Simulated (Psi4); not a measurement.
# DSD-PBEP86/def2-SVPD (core potential, density fitting for correlation) run of BH2I (SMILES [H]B([H])I)

Aim: the vertical electron affinity of BH2I at DSD-PBEP86/def2-SVPD (core potential, density fitting for correlation), from 2 runs. 

The results are computed with Psi4 1.11.

1 further run of the same task is left out (it didn't finish).

### 1 The system as given

BH2I: 4 atoms, total charge 0, spin state singlet. SMILES: `[H]B([H])I`. The shape is that of a GFN2-xTB optimisation.

Bond lengths: B1–I4 2.077 Å, B1–H2 1.166 Å, B1–H3 1.166 Å. Angles: H2–B1–I4 119.3°, H3–B1–I4 119.3°, H2–B1–H3 121.4°.

### 2 A single-point energy at DSD-PBEP86/def2-SVPD (core potential, density fitting for correlation)

Contents of bh2i.json:

```json
{
 "schema_name": "qcschema_input",
 "schema_version": 1,
 "molecule": {
  "schema_name": "qcschema_molecule",
  "schema_version": 2,
  "symbols": ["B", "H", "H", "I"],
  "geometry": [0.22727736, 0.37870112, 0.01740438, 2.4294697, 0.31101113, 0.0766095, -0.86330248, 2.29393854, 0.0145131, -1.79342568, -2.98365078, -0.10854587],
  "molecular_charge": 0,
  "molecular_multiplicity": 1,
  "fix_symmetry": "c1",
  "fix_com": true,
  "fix_orientation": true
 },
 "driver": "energy",
 "model": {
  "method": "dsd-pbep86",
  "basis": "def2-SVPD"
 },
 "keywords": {
  "puream": true,
  "e_convergence": 1e-09,
  "d_convergence": 1e-08,
  "scf_type": "pk",
  "dft_radial_points": 99,
  "dft_spherical_points": 590,
  "num_frozen_docc": 5
 }
}
```

Run with:

```
$ psi4 --qcschema bh2i.json -n 1 --memory 1600MB
```

stdout:

```text
Psi4 1.11 release

   => Loading Basis Set <=

    Name: DEF2-SVPD
    Role: ORBITAL
    Keyword: BASIS

    !!!  WARNING: ECP capability is in beta. Please check occupations closely.  !!!

         ---------------------------------------------------------
                                   SCF
                              RKS Reference
                        1 Threads,   1525 MiB Core
         ---------------------------------------------------------

  ==> Geometry <==

    Molecular point group: c1
    Full point group: C1

    Geometry (in Bohr), charge = 0, multiplicity = 1:

       Center              X                  Y                   Z               Mass
    ------------   -----------------  -----------------  -----------------  -----------------
         B            0.227277360000     0.378701120000     0.017404380000    11.009305360000
         H            2.429469700000     0.311011130000     0.076609500000     1.007825032230
         H           -0.863302480000     2.293938540000     0.014513100000     1.007825032230
         I           -1.793425680000    -2.983650780000    -0.108545870000   126.904471900000

  Running in c1 symmetry.

  Rotational constants: A =      8.08367  B =      0.03893  C =      0.03875 [cm^-1]
  Rotational constants: A = 242342.29281  B =   1167.20794  C =   1161.61342 [MHz]
  Nuclear repulsion =   45.974300172480270

  Charge       = 0
  Multiplicity = 1
  Electrons    = 32
  Nalpha       = 16
  Nbeta        = 16

  ==> Algorithm <==

  SCF Algorithm Type is PK.
  DIIS enabled.
  MOM disabled.
  Fractional occupation disabled.
  Guess Type is SAD.
  Energy threshold   = 1.00e-09
  Density threshold  = 1.00e-08
  Integral threshold = 1.00e-12

  ==> Primary Basis <==

  Basis Set: DEF2-SVPD
    Blend: DEF2-SVPD
    Number of shells: 29
    Number of basis functions: 71
    Number of Cartesian functions: 76
    Spherical Harmonics?: true
    Max angular momentum: 2

  Core potential: DEF2-SVPD
    Number of shells: 4
    Number of ECP primitives: 29
    Number of ECP core electrons: 28
    Max angular momentum: 3

  ==> DFT Potential <==

   => LibXC <=

    Version 7.1.2

   => Composite Functional: DSD-PBEP86 <=

    DSD-PBEP86 SCS Double Hybrid XC Functional (not dispersion corrected)

    Deriv               =              1
    GGA                 =           TRUE
    Meta                =          FALSE

    Exchange Hybrid     =           TRUE
    MP2 Hybrid          =           TRUE

   => Exchange Functionals <=

    0.2800     XC_GGA_X_PBE

   => Exact (HF) Exchange <=

    0.7200               HF

   => Correlation Functionals <=

    0.4400     XC_GGA_C_P86

   => MP2 Correlation <=

    MP2 SCS Hybrid      =           TRUE
    MP2 OS Alpha        =       0.510000
    MP2 SS Alpha        =       0.360000

   => LibXC Density Thresholds  <==

    XC_GGA_C_P86:  1.00E-15
    XC_GGA_X_PBE:  1.00E-15

   => Molecular Quadrature <=

    Radial Scheme          =       TREUTLER
    Pruning Scheme         =           NONE
    Nuclear Scheme         =       TREUTLER

    Blocking Scheme        =         OCTREE
    BS radius alpha        =              1
    Pruning alpha          =              1
    Radial Points          =             99
    Spherical Points       =            590
    Total Points           =         225414
    Total Blocks           =           1717
    Max Points             =            256
    Max Functions          =             71
    Weights Tolerance      =       1.00E-15

  ==> Integral Setup <==

  Using in-core PK algorithm.
   Calculation information:
      Number of atoms:                   4
      Number of AO shells:              29
      Number of primitives:             52
      Number of atomic orbitals:        76
      Number of basis functions:        71

      Integral cutoff                 1.00e-12
      Number of threads:                 1

  Performing in-core PK
  Using 6535692 doubles for integral storage.
  We computed 94780 shell quartets total.
  Whereas there are 94830 unique shell quartets.

  ==> DiskJK: Disk-Based J/K Matrices <==

    J tasked:                  Yes
    K tasked:                  Yes
    wK tasked:                  No
    Memory [MiB]:              713
    Schwarz Cutoff:          1E-12

  Cached 100.0% of DFT collocation blocks in 0.421 [GiB].

  Minimum eigenvalue in the overlap matrix is 7.8217763238E-04.
  Reciprocal condition number of the overlap matrix is 1.2451277722E-04.
    Using symmetric orthogonalization.

  ==> Pre-Iterations <==

  SCF Guess: Superposition of Atomic Densities via on-the-fly atomic UHF (no occupation information).

   -------------------------
    Irrep   Nso     Nmo
   -------------------------
     A         71      71
   -------------------------
    Total      71      71
   -------------------------

  ==> Iterations <==

                        Total Energy        Delta E     RMS |[F,P]|

   @RKS iter SAD:  -320.25336709660917   -3.20253e+02   0.00000e+00
   @RKS iter   1:  -322.81640724990348   -2.56304e+00   9.12356e-03 DIIS/ADIIS
   @RKS iter   2:  -323.00267726864195   -1.86270e-01   5.22467e-03 DIIS/ADIIS
   @RKS iter   3:  -323.05729700600682   -5.46197e-02   4.89132e-04 DIIS/ADIIS
   @RKS iter   4:  -323.05805495227543   -7.57946e-04   1.99717e-04 DIIS/ADIIS
   @RKS iter   5:  -323.05825119140638   -1.96239e-04   4.21632e-05 DIIS
   @RKS iter   6:  -323.05826600747429   -1.48161e-05   9.28202e-06 DIIS
   @RKS iter   7:  -323.05826747027135   -1.46280e-06   1.79729e-06 DIIS
   @RKS iter   8:  -323.05826751201533   -4.17440e-08   2.87459e-07 DIIS
   @RKS iter   9:  -323.05826751282723   -8.11895e-10   2.64731e-08 DIIS
   @RKS iter  10:  -323.05826751283331   -6.08225e-12   7.09129e-09 DIIS
  Energy and wave function converged.

  ==> Post-Iterations <==

   Electrons on quadrature grid:
      Ntotal   =   32.0000000591 ; deviation = 5.906e-08

    Orbital Energies [Eh]
    ---------------------

    Doubly Occupied:

       1A     -7.434529     2A     -7.368177     3A     -5.347543
       4A     -5.341449     5A     -5.337994     6A     -2.167752
       7A     -2.165216     8A     -2.161954     9A     -2.156126
      10A     -2.155831    11A     -0.859122    12A     -0.632828
      13A     -0.497491    14A     -0.435550    15A     -0.365443
      16A     -0.339765

    Virtual:

      17A     -0.003098    18A      0.046641    19A      0.055537
      20A      0.067820    21A      0.072287    22A      0.105107
      23A      0.131605    24A      0.141863    25A      0.147616
      26A      0.176657    27A      0.182030    28A      0.208378
      29A      0.215281    30A      0.229200    31A      0.230467
      32A      0.233537    33A      0.299303    34A      0.312678
      35A      0.314898    36A      0.374479    37A      0.379892
      38A      0.406047    39A      0.449056    40A      0.449266
      41A      0.449510    42A      0.517112    43A      0.540493
      44A      0.666272    45A      0.669371    46A      0.692268
      47A      0.699503    48A      0.704821    49A      0.709616
      50A      0.713477    51A      0.733684    52A      0.805127
      53A      0.850057    54A      1.023819    55A      1.070883
      56A      1.099773    57A      1.238084    58A      1.279792
      59A      1.544452    60A      1.585876    61A      1.658847
      62A      2.004286    63A      2.036148    64A      2.150834
      65A      2.351162    66A      2.821716    67A      2.829005
      68A     19.269623    69A     19.493379    70A     19.851707
      71A     56.740163

    Final Occupation by Irrep:
              A
    DOCC [    16 ]
    NA   [    16 ]
    NB   [    16 ]

  @RKS Final Energy:  -323.05826751283331

   => Energetics <=

    Nuclear Repulsion Energy =             45.9743001724802696
    One-Electron Energy =                -643.0630023308476666
    Two-Electron Energy =                 281.8240681104713303
    DFT Exchange-Correlation Energy =      -7.7936334649372512
    Empirical Dispersion Energy =           0.0000000000000000
    VV10 Nonlocal Energy =                  0.0000000000000000
    Total Energy =                       -323.0582675128333108

Computation Completed

Properties will be evaluated at   0.000000,   0.000000,   0.000000 [a0]

Properties computed using the SCF density matrix

 Multipole Moments:

 ------------------------------------------------------------------------------------
     Multipole            Electronic (a.u.)      Nuclear  (a.u.)        Total (a.u.)
 ------------------------------------------------------------------------------------

 L = 1.  Multiply by 2.5417464519 to convert [e a0] to [Debye]
 Dipole X            :         42.2666874          -42.1330880            0.1335995
 Dipole Y            :         70.3152067          -70.0928142            0.2223925
 Dipole Z            :          2.5449460           -2.5355022            0.0094438
 Magnitude           :                                                    0.2596082

 ------------------------------------------------------------------------------------

	total time  =          5 seconds =       0.08 minutes

   => Loading Basis Set <=

    Name: (DEF2-SVPD AUX)
    Role: RIFIT
    Keyword: DF_BASIS_MP2

	 --------------------------------------------------------
	                          DF-MP2
	      2nd-Order Density-Fitted Moller-Plesset Theory
	              RMP2 Wavefunction,   1 Threads

	 --------------------------------------------------------

   => Auxiliary Basis Set <=

  Basis Set: (DEF2-SVPD AUX)
    Blend: DEF2-SVPD-RI
    Number of shells: 72
    Number of basis functions: 240
    Number of Cartesian functions: 290
    Spherical Harmonics?: true
    Max angular momentum: 4

	 --------------------------------------------------------
	                 NBF =    71, NAUX =   240
	 --------------------------------------------------------
	   CLASS    FOCC     OCC    AOCC    AVIR     VIR    FVIR
	   PAIRS       5      16      11      55      55       0
	 --------------------------------------------------------

	-----------------------------------------------------------
	 ==================> DF-MP2 Energies <====================
	-----------------------------------------------------------
	 Reference Energy          =    -323.0582675128333108 [Eh]
	 Singles Energy            =      -0.0000000000000000 [Eh]
	 Same-Spin Energy          =      -0.0607231905527945 [Eh]
	 Opposite-Spin Energy      =      -0.1826391560249764 [Eh]
	 Correlation Energy        =      -0.2433623465777708 [Eh]
	 Total Energy              =    -323.3016298594110935 [Eh]
	-----------------------------------------------------------
	 ================> DF-SCS-MP2 Energies <==================
	-----------------------------------------------------------
	 SCS Same-Spin Scale       =       0.3600000000000000 [-]
	 SCS Opposite-Spin Scale   =       0.5100000000000000 [-]
	 SCS Same-Spin Energy      =      -0.0218603485990060 [Eh]
	 SCS Opposite-Spin Energy  =      -0.0931459695727379 [Eh]
	 SCS Correlation Energy    =      -0.2394080507475698 [Eh]
	 SCS Total Energy          =    -323.2976755635808672 [Eh]
	-----------------------------------------------------------

    DSD-PBEP86 Energy Summary
    -------------------------
    DFT Reference Energy                  =  -323.0582675128333108
    Scaled MP2 Correlation                =    -0.1150063181717439
    @Final double-hybrid DFT total energy =  -323.1732738310050763

	total time  =          0 seconds =       0.00 minutes

    Psi4 run time: 0:00:05.45
```

The result, in JSON:

```text
{
 "driver": "energy",
 "model": {
  "method": "dsd-pbep86",
  "basis": "def2-SVPD"
 },
 "success": true,
 "return_result": -323.1732738310051,
 "properties": {
  "calcinfo_nbasis": 71,
  "calcinfo_nmo": 71,
  "calcinfo_nalpha": 16,
  "calcinfo_nbeta": 16,
  "calcinfo_natom": 4,
  "nuclear_repulsion_energy": 45.97430017248027,
  "return_energy": -323.1732738310051,
  "scf_one_electron_energy": -643.0630023308477,
  "scf_two_electron_energy": 281.82406811047133,
  "scf_xc_energy": -7.793633464937251,
  "scf_dipole_moment": [0.13359945984085897, 0.22239245573811672, 0.009443754396563087],
  "scf_total_energy": -323.0582675128333,
  "scf_iterations": 10
 }
}
```

Run time: 6.6 s. Hardware: 1 thread of Intel Xeon Platinum 8375C at 2.90GHz (Ice Lake), shared host; peak memory 0.7 GiB.

(Continued in part 2 of 2.)
